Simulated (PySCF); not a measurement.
**B₂F₂H₅PSi: core binding energies at several levels of theory**

Aim: compute the core binding energies of B₂F₂H₅PSi (`BP[SiH2]B(F)F`) at several levels, and see how far they spread and what each costs.

Programs: PySCF 2.14.0, with density-fitted response routines of our own. Each step states its level of theory. These are calculated values for one molecule in the gas phase, unless marked as measured. Atoms are numbered from 0 throughout.

## Step 1: The starting structure

11 atoms, charge 0, multiplicity 1; geometry from: PBE0-D3(BJ)/def2-SVP.

Bonds of the start (Å): B0–P1 1.86, P1–Si2 2.25, Si2–B3 2.03, B3–F4 1.32, B3–F5 1.32, B0–H6 1.21, B0–H7 1.21, P1–H8 1.42, Si2–H9 1.49, Si2–H10 1.49.

## Step 2: Core-electron binding energies: SCAN, X2C

Job settings and geometry (Å):

```
{"job": {"kind": "xps"}, "charge": 0, "multiplicity": 1}
B      2.014647    -0.512491    -0.776560
P      1.180003     0.309640     0.663706
Si    -0.773535     1.082981    -0.148619
B     -1.768796    -0.470068    -0.985539
F     -1.378626    -0.970484    -2.142957
F     -2.770549    -1.082986    -0.386496
H      2.622807    -1.541585    -0.618247
H      2.048674     0.074952    -1.829679
H      0.797697    -0.737041     1.545388
H     -0.391820     2.096304    -1.175182
H     -1.541961     1.724162     0.958407
```

Method: delta-SCF UKS SCAN, pcX-2 on the ionised atom, pcseg-1 elsewhere, spin-free X2C.

Command:

```console
OMP_NUM_THREADS=1 python probes_run.py task.json out
```

The driver reads the jobs from task.json and runs them one after another.

Log:

```text
ground state, core basis on atom 0 (B), 148 functions
  cycle   1  E = -884.62131007  |g| = 5.81e-01
  cycle   2  E = -884.49007278  |g| = 1.05e+00
  cycle   3  E = -884.68585834  |g| = 5.28e-02
  cycle   4  E = -884.68641218  |g| = 2.83e-02
  cycle   5  E = -884.68666439  |g| = 7.04e-03
  cycle   6  E = -884.68668127  |g| = 3.13e-03
  cycle   7  E = -884.68668209  |g| = 1.11e-03
  cycle   8  E = -884.68668247  |g| = 2.57e-04
  E(ground) = -884.73237472 Eh
hole in B 1s of atom 0
  cycle   1  E = -877.05789719  |g| = 1.16e+00
  cycle   2  E = -875.28442312  |g| = 1.92e+00
  cycle   3  E = -877.33001353  |g| = 4.51e-01
  cycle   4  E = -877.40046836  |g| = 3.61e-01
  cycle   5  E = -877.48401283  |g| = 1.42e-01
  cycle   6  E = -877.49815205  |g| = 5.58e-02
  cycle   7  E = -877.50156751  |g| = 3.04e-02
  cycle   8  E = -877.50258653  |g| = 3.12e-02
  cycle   9  E = -877.50375133  |g| = 2.09e-02
  cycle  10  E = -877.50439994  |g| = 1.13e-02
  cycle  11  E = -877.50452206  |g| = 4.50e-03
  cycle  12  E = -877.50453733  |g| = 3.04e-03
  cycle  13  E = -877.50454204  |g| = 9.98e-04
  cycle  14  E = -877.50454305  |g| = 2.94e-04
  E(ion) = -877.55127471 Eh   <S^2> = 1.2216   hole on atom = 1.000   binding energy = 195.408 eV
ground state, core basis on atom 1 (P), 159 functions
  cycle   1  E = -884.80796040  |g| = 3.39e-01
  cycle   2  E = -884.80773204  |g| = 3.78e-02
  cycle   3  E = -884.80694746  |g| = 6.21e-02
  cycle   4  E = -884.80825239  |g| = 6.14e-03
  cycle   5  E = -884.80825981  |g| = 3.62e-03
  cycle   6  E = -884.80826431  |g| = 3.82e-04
  E(ground) = -884.82268590 Eh
hole in P 1s of atom 1
  cycle   1  E = -804.64396064  |g| = 4.72e+00
  cycle   2  E = -804.74841674  |g| = 2.20e+00
  cycle   3  E = -804.97614131  |g| = 1.09e+00
  cycle   4  E = -805.71635223  |g| = 3.69e-01
  cycle   5  E = -805.79852322  |g| = 1.28e-01
  cycle   6  E = -805.80700160  |g| = 5.16e-02
  cycle   7  E = -805.80836083  |g| = 2.04e-02
  cycle   8  E = -805.80847890  |g| = 1.04e-02
  cycle   9  E = -805.80851202  |g| = 2.45e-03
  cycle  10  E = -805.80851614  |g| = 5.21e-04
  cycle  11  E = -805.80851538  |g| = 3.29e-04
  E(ion) = -805.82286403 Eh   <S^2> = 0.7519   hole on atom = 1.000   binding energy = 2149.695 eV
hole in P 2p of atom 1
  cycle   1  E = -879.37919681  |g| = 1.39e+00
  cycle   2  E = -879.17446996  |g| = 1.26e+00
  cycle   3  E = -879.72254681  |g| = 2.91e-01
  cycle   4  E = -879.77542347  |g| = 1.12e-01
  cycle   5  E = -879.78194237  |g| = 4.67e-02
  cycle   6  E = -879.78306770  |g| = 1.36e-02
  cycle   7  E = -879.78313346  |g| = 8.40e-03
  cycle   8  E = -879.78315979  |g| = 1.73e-03
  cycle   9  E = -879.78316103  |g| = 1.06e-03
  cycle  10  E = -879.78316194  |g| = 5.00e-04
  E(ion) = -879.80790539 Eh   <S^2> = 0.7541   hole on atom = 1.002   binding energy = 136.459 eV
  2p3/2 = 136.213 eV   2p1/2 = 137.103 eV
ground state, core basis on atom 2 (Si), 159 functions
  cycle   1  E = -884.78658570  |g| = 2.89e-01
  cycle   2  E = -884.78542600  |g| = 7.24e-02
  cycle   3  E = -884.78306471  |g| = 1.02e-01
  cycle   4  E = -884.78726354  |g| = 9.84e-03
  cycle   5  E = -884.78728797  |g| = 3.63e-03
  cycle   6  E = -884.78728978  |g| = 7.76e-04
  cycle   7  E = -884.78729056  |g| = 3.34e-04
  E(ground) = -884.79011424 Eh
hole in Si 1s of atom 2
  cycle   1  E = -815.84036139  |g| = 4.35e+00
  cycle   2  E = -815.72040808  |g| = 2.22e+00
  cycle   3  E = -816.27304368  |g| = 9.41e-01
  cycle   4  E = -816.81392988  |g| = 4.13e-01
  cycle   5  E = -816.90174800  |g| = 1.58e-01
  cycle   6  E = -816.90983634  |g| = 5.46e-02
  cycle   7  E = -816.91104410  |g| = 1.78e-02
  cycle   8  E = -816.91124616  |g| = 5.63e-03
  cycle   9  E = -816.91125914  |g| = 2.72e-03
  cycle  10  E = -816.91126245  |g| = 8.28e-04
  cycle  11  E = -816.91126219  |g| = 2.16e-04
  E(ion) = -816.92243606 Eh   <S^2> = 0.7526   hole on atom = 1.000   binding energy = 1846.774 eV
hole in Si 2p of atom 2
  cycle   1  E = -880.49729130  |g| = 1.23e+00
  cycle   2  E = -880.18003053  |g| = 1.22e+00
  cycle   3  E = -880.73534039  |g| = 3.73e-01
  cycle   4  E = -880.82380151  |g| = 1.37e-01
  cycle   5  E = -880.83050202  |g| = 6.31e-02
  cycle   6  E = -880.83231294  |g| = 1.35e-02
  cycle   7  E = -880.83240835  |g| = 4.43e-03
  cycle   8  E = -880.83242007  |g| = 1.84e-03
  cycle   9  E = -880.83242146  |g| = 7.34e-04
  cycle  10  E = -880.83242270  |g| = 3.70e-04
  E(ion) = -880.84747933 Eh   <S^2> = 0.7533   hole on atom = 1.002   binding energy = 107.285 eV
  2p3/2 = 107.051 eV   2p1/2 = 107.675 eV
ground state, core basis on atom 3 (B), 148 functions
  cycle   1  E = -884.69644962  |g| = 6.15e-02
  cycle   2  E = -884.69591924  |g| = 7.04e-02
  cycle   3  E = -884.69681419  |g| = 1.96e-02
  cycle   4  E = -884.69686713  |g| = 4.51e-03
  cycle   5  E = -884.69687313  |g| = 7.96e-04
  cycle   6  E = -884.69687231  |g| = 2.77e-04
  E(ground) = -884.74255949 Eh
hole in B 1s of atom 3
  cycle   1  E = -876.97339838  |g| = 1.16e+00
  cycle   2  E = -875.04597433  |g| = 1.98e+00
  cycle   3  E = -877.16575806  |g| = 4.94e-01
  cycle   4  E = -876.81644560  |g| = 7.34e-01
  cycle   5  E = -877.34545623  |g| = 1.94e-01
  cycle   6  E = -877.37189403  |g| = 1.08e-01
  cycle   7  E = -877.36647737  |g| = 1.09e-01
  cycle   8  E = -877.37365424  |g| = 6.37e-02
  cycle   9  E = -877.37676923  |g| = 2.87e-02
  cycle  10  E = -877.37737048  |g| = 8.12e-03
  cycle  11  E = -877.37739656  |g| = 3.69e-03
  cycle  12  E = -877.37740985  |g| = 1.50e-03
  cycle  13  E = -877.37741080  |g| = 8.48e-04
  cycle  14  E = -877.37741096  |g| = 2.91e-04
  E(ion) = -877.42548743 Eh   <S^2> = 1.0024   hole on atom = 1.000   binding energy = 199.108 eV
ground state, core basis on atom 4 (F), 148 functions
  cycle   1  E = -884.73959098  |g| = 1.26e-01
  cycle   2  E = -884.73834751  |g| = 1.11e-01
  cycle   3  E = -884.73937843  |g| = 6.93e-02
  cycle   4  E = -884.74002900  |g| = 7.01e-03
  cycle   5  E = -884.74003826  |g| = 9.50e-04
  cycle   6  E = -884.74003896  |g| = 2.67e-04
  E(ground) = -884.78683403 Eh
hole in F 1s of atom 4
  cycle   1  E = -858.35474726  |g| = 2.58e+00
  cycle   2  E = -857.69673391  |g| = 2.26e+00
  cycle   3  E = -858.91165365  |g| = 6.63e-01
  cycle   4  E = -858.88943131  |g| = 6.34e-01
  cycle   5  E = -859.22671564  |g| = 1.40e-01
  cycle   6  E = -859.23437064  |g| = 1.52e-01
  cycle   7  E = -859.24337818  |g| = 1.48e-02
  cycle   8  E = -859.24355713  |g| = 7.52e-03
  cycle   9  E = -859.24359801  |g| = 2.09e-03
  cycle  10  E = -859.24360151  |g| = 6.34e-04
  cycle  11  E = -859.24360181  |g| = 1.71e-04
  E(ion) = -859.29824764 Eh   <S^2> = 0.7565   hole on atom = 1.000   binding energy = 693.580 eV
```

Wall time 38 s (1 thread of Arm Neoverse V2, shared host); peak memory 0.55 GiB.

The holes in one table. −ε is the ground-state orbital energy:

```csv
hole,stands for,environment,ΔSCF (eV; 2p as the shell's mean),−ε (eV),⟨S²⟩
B1s on B0,B0,"boron bonded to P, 2 H",195.41 (doubtful),180.7,1.222
P1s on P1,P1,"phosphorus bonded to B, Si, H",2149.69,2092.9,0.752
P2p on P1,P1,"phosphorus bonded to B, Si, H",136.51,125.9,0.754
Si1s on Si2,Si2,"silicon bonded to B, P, 2 H",1846.77,1793.9,0.753
Si2p on Si2,Si2,"silicon bonded to B, P, 2 H",107.26,96.8,0.753
B1s on B3,B3,"boron bonded to 2 F, Si",199.11 (doubtful),183.2,1.002
F1s on F4,"F4, F5",fluorine bonded to B,693.58,667.6,0.757
```

Each hole run stands for the others of its class of like atoms.

Doubtful: the ion did not converge, its hole moved, or its ⟨S²⟩ is well above 0.75.

With the spin-orbit splitting: P1 2p3/2 136.21, 2p1/2 137.10 eV; Si2 2p3/2 107.05, 2p1/2 107.67 eV. The table gives each 2p level as the mean over the whole 2p shell (two parts 2p3/2, one part 2p1/2), which differs a little from the single hole in the log.

## Step 3: X-ray photoelectron lines: B3LYP, X2C

Same as in step 2 but for these lines:

```diff
@@ -1,2 +1,2 @@
-{"job": {"kind": "xps"}, "charge": 0, "multiplicity": 1}
+{"job": {"kind": "xps", "xc": "B3LYP"}, "charge": 0, "multiplicity": 1}
 B      2.014647    -0.512491    -0.776560
```

Method: delta-SCF UKS B3LYP, pcX-2 on the ionised atom, pcseg-1 elsewhere, spin-free X2C.

Log:

```text
ground state, core basis on atom 0 (B), 148 functions
  cycle   1  E = -884.73561730  |g| = 5.70e-01
  cycle   2  E = -884.65296967  |g| = 9.17e-01
  cycle   3  E = -884.79782090  |g| = 3.10e-02
  cycle   4  E = -884.79795148  |g| = 2.22e-02
  cycle   5  E = -884.79811841  |g| = 4.00e-03
  cycle   6  E = -884.79811929  |g| = 1.72e-03
  cycle   7  E = -884.79812191  |g| = 2.92e-04
  E(ground) = -884.79797193 Eh
hole in B 1s of atom 0
  cycle   1  E = -877.15586447  |g| = 1.16e+00
  cycle   2  E = -875.69306007  |g| = 1.82e+00
  cycle   3  E = -877.46112399  |g| = 4.15e-01
  cycle   4  E = -877.53708635  |g| = 2.94e-01
  cycle   5  E = -877.59422703  |g| = 8.27e-02
  cycle   6  E = -877.59928297  |g| = 2.53e-02
  cycle   7  E = -877.60013064  |g| = 1.19e-02
  cycle   8  E = -877.60060791  |g| = 9.32e-03
  cycle   9  E = -877.60120297  |g| = 8.53e-03
  cycle  10  E = -877.60176713  |g| = 8.45e-03
  cycle  11  E = -877.60180669  |g| = 3.95e-03
  cycle  12  E = -877.60181419  |g| = 9.82e-04
  cycle  13  E = -877.60181937  |g| = 3.67e-04
  E(ion) = -877.60166721 Eh   <S^2> = 1.0158   hole on atom = 1.000   binding energy = 195.821 eV
ground state, core basis on atom 1 (P), 159 functions
  cycle   1  E = -884.89857843  |g| = 1.90e-01
  cycle   2  E = -884.89866732  |g| = 3.06e-02
  cycle   3  E = -884.89868693  |g| = 1.75e-02
  cycle   4  E = -884.89873535  |g| = 3.93e-03
  cycle   5  E = -884.89873971  |g| = 6.37e-04
  cycle   6  E = -884.89873954  |g| = 1.00e-04
  E(ground) = -884.89880911 Eh
hole in P 1s of atom 1
  cycle   1  E = -804.80837371  |g| = 4.76e+00
  cycle   2  E = -805.08792086  |g| = 2.12e+00
  cycle   3  E = -805.58993836  |g| = 7.97e-01
  cycle   4  E = -805.91578417  |g| = 2.79e-01
  cycle   5  E = -805.96401668  |g| = 5.35e-02
  cycle   6  E = -805.96547570  |g| = 2.16e-02
  cycle   7  E = -805.96574467  |g| = 4.94e-03
  cycle   8  E = -805.96575386  |g| = 1.49e-03
  cycle   9  E = -805.96575563  |g| = 5.08e-04
  cycle  10  E = -805.96575488  |g| = 9.93e-05
  E(ion) = -805.96582555 Eh   <S^2> = 0.7518   hole on atom = 1.000   binding energy = 2147.876 eV
hole in P 2p of atom 1
  cycle   1  E = -879.49754800  |g| = 1.38e+00
  cycle   2  E = -879.43071608  |g| = 1.16e+00
  cycle   3  E = -879.86908332  |g| = 1.83e-01
  cycle   4  E = -879.88923105  |g| = 7.24e-02
  cycle   5  E = -879.89225480  |g| = 1.98e-02
  cycle   6  E = -879.89247647  |g| = 2.52e-03
  cycle   7  E = -879.89247851  |g| = 1.51e-03
  cycle   8  E = -879.89248020  |g| = 4.16e-04
  E(ion) = -879.89251963 Eh   <S^2> = 0.7527   hole on atom = 1.002   binding energy = 136.228 eV
  2p3/2 = 135.979 eV   2p1/2 = 136.863 eV
ground state, core basis on atom 2 (Si), 159 functions
  cycle   1  E = -884.86877190  |g| = 1.62e-01
  cycle   2  E = -884.86881627  |g| = 3.22e-02
  cycle   3  E = -884.86881076  |g| = 2.28e-02
  cycle   4  E = -884.86893162  |g| = 6.84e-03
  cycle   5  E = -884.86894622  |g| = 7.54e-04
  cycle   6  E = -884.86894690  |g| = 1.61e-04
  E(ground) = -884.86922754 Eh
hole in Si 1s of atom 2
  cycle   1  E = -815.96107092  |g| = 4.39e+00
  cycle   2  E = -816.12799905  |g| = 2.09e+00
  cycle   3  E = -816.70776750  |g| = 7.36e-01
  cycle   4  E = -816.99379526  |g| = 3.18e-01
  cycle   5  E = -817.04904809  |g| = 9.97e-02
  cycle   6  E = -817.05239367  |g| = 2.58e-02
  cycle   7  E = -817.05268152  |g| = 6.76e-03
  cycle   8  E = -817.05271108  |g| = 1.46e-03
  cycle   9  E = -817.05271245  |g| = 5.26e-04
  cycle  10  E = -817.05271338  |g| = 2.48e-04
  E(ion) = -817.05296035 Eh   <S^2> = 0.7520   hole on atom = 1.000   binding energy = 1845.375 eV
hole in Si 2p of atom 2
  cycle   1  E = -880.58810886  |g| = 1.23e+00
  cycle   2  E = -880.47033358  |g| = 1.09e+00
  cycle   3  E = -880.88615023  |g| = 2.53e-01
  cycle   4  E = -880.92468242  |g| = 9.81e-02
  cycle   5  E = -880.92830510  |g| = 4.04e-02
  cycle   6  E = -880.92902349  |g| = 5.71e-03
  cycle   7  E = -880.92904416  |g| = 1.29e-03
  cycle   8  E = -880.92904503  |g| = 6.52e-04
  cycle   9  E = -880.92904457  |g| = 2.97e-04
  E(ion) = -880.92935790 Eh   <S^2> = 0.7532   hole on atom = 1.002   binding energy = 107.209 eV
  2p3/2 = 106.970 eV   2p1/2 = 107.589 eV
ground state, core basis on atom 3 (B), 148 functions
  cycle   1  E = -884.80807676  |g| = 4.09e-02
  cycle   2  E = -884.80798882  |g| = 3.62e-02
  cycle   3  E = -884.80820806  |g| = 1.33e-02
  cycle   4  E = -884.80823631  |g| = 2.28e-03
  cycle   5  E = -884.80823791  |g| = 2.91e-04
  E(ground) = -884.80817898 Eh
hole in B 1s of atom 3
  cycle   1  E = -877.07039441  |g| = 1.16e+00
  cycle   2  E = -875.38427874  |g| = 1.86e+00
  cycle   3  E = -877.27696656  |g| = 4.90e-01
  cycle   4  E = -877.34537977  |g| = 3.88e-01
  cycle   5  E = -877.45972675  |g| = 1.43e-01
  cycle   6  E = -877.47380040  |g| = 6.16e-02
  cycle   7  E = -877.47521033  |g| = 1.46e-02
  cycle   8  E = -877.47548202  |g| = 8.35e-03
  cycle   9  E = -877.47558189  |g| = 6.95e-03
  cycle  10  E = -877.47568674  |g| = 6.34e-03
  cycle  11  E = -877.47575649  |g| = 4.53e-03
  cycle  12  E = -877.47576941  |g| = 1.88e-03
  cycle  13  E = -877.47577354  |g| = 5.08e-04
  cycle  14  E = -877.47577272  |g| = 1.32e-04
  E(ion) = -877.47566007 Eh   <S^2> = 0.9147   hole on atom = 1.000   binding energy = 199.528 eV
ground state, core basis on atom 4 (F), 148 functions
  cycle   1  E = -884.85559129  |g| = 8.62e-02
  cycle   2  E = -884.85526989  |g| = 6.14e-02
  cycle   3  E = -884.85557568  |g| = 4.11e-02
  cycle   4  E = -884.85581647  |g| = 3.23e-03
  cycle   5  E = -884.85581698  |g| = 5.23e-04
  cycle   6  E = -884.85581925  |g| = 1.45e-04
  E(ground) = -884.85559266 Eh
hole in F 1s of atom 4
  cycle   1  E = -858.48043701  |g| = 2.60e+00
  cycle   2  E = -858.30842070  |g| = 2.15e+00
  cycle   3  E = -859.26255467  |g| = 4.34e-01
  cycle   4  E = -859.22950839  |g| = 4.37e-01
  cycle   5  E = -859.37466591  |g| = 6.21e-02
  cycle   6  E = -859.37646248  |g| = 5.65e-02
  cycle   7  E = -859.37774001  |g| = 5.22e-03
  cycle   8  E = -859.37775368  |g| = 2.64e-03
  cycle   9  E = -859.37775986  |g| = 6.33e-04
  cycle  10  E = -859.37775984  |g| = 2.02e-04
  E(ion) = -859.37763576 Eh   <S^2> = 0.7545   hole on atom = 1.000   binding energy = 693.291 eV
```

Run time: 52 s. Hardware: 1 thread of Arm Neoverse V2, shared host; peak memory 0.61 GiB.

The holes in one table. −ε is the ground-state orbital energy:

```csv
hole,stands for,environment,ΔSCF (eV; 2p as the shell's mean),−ε (eV),⟨S²⟩
B1s on B0,B0,"boron bonded to P, 2 H",195.82 (doubtful),184.2,1.016
P1s on P1,P1,"phosphorus bonded to B, Si, H",2147.88,2102.3,0.752
P2p on P1,P1,"phosphorus bonded to B, Si, H",136.27,128.1,0.753
Si1s on Si2,Si2,"silicon bonded to B, P, 2 H",1845.37,1803.4,0.752
Si2p on Si2,Si2,"silicon bonded to B, P, 2 H",107.18,99.4,0.753
B1s on B3,B3,"boron bonded to 2 F, Si",199.53 (doubtful),186.8,0.915
F1s on F4,"F4, F5",fluorine bonded to B,693.29,673.0,0.754
```

Each hole run stands for the others of its class of like atoms.

Doubtful: the ion did not converge, its hole moved, or its ⟨S²⟩ is well above 0.75.

With the spin-orbit splitting: P1 2p3/2 135.98, 2p1/2 136.86 eV; Si2 2p3/2 106.97, 2p1/2 107.59 eV. The table gives each 2p level as the mean over the whole 2p shell (two parts 2p3/2, one part 2p1/2), which differs a little from the single hole in the log.

(Continued in part 2 of 4.)
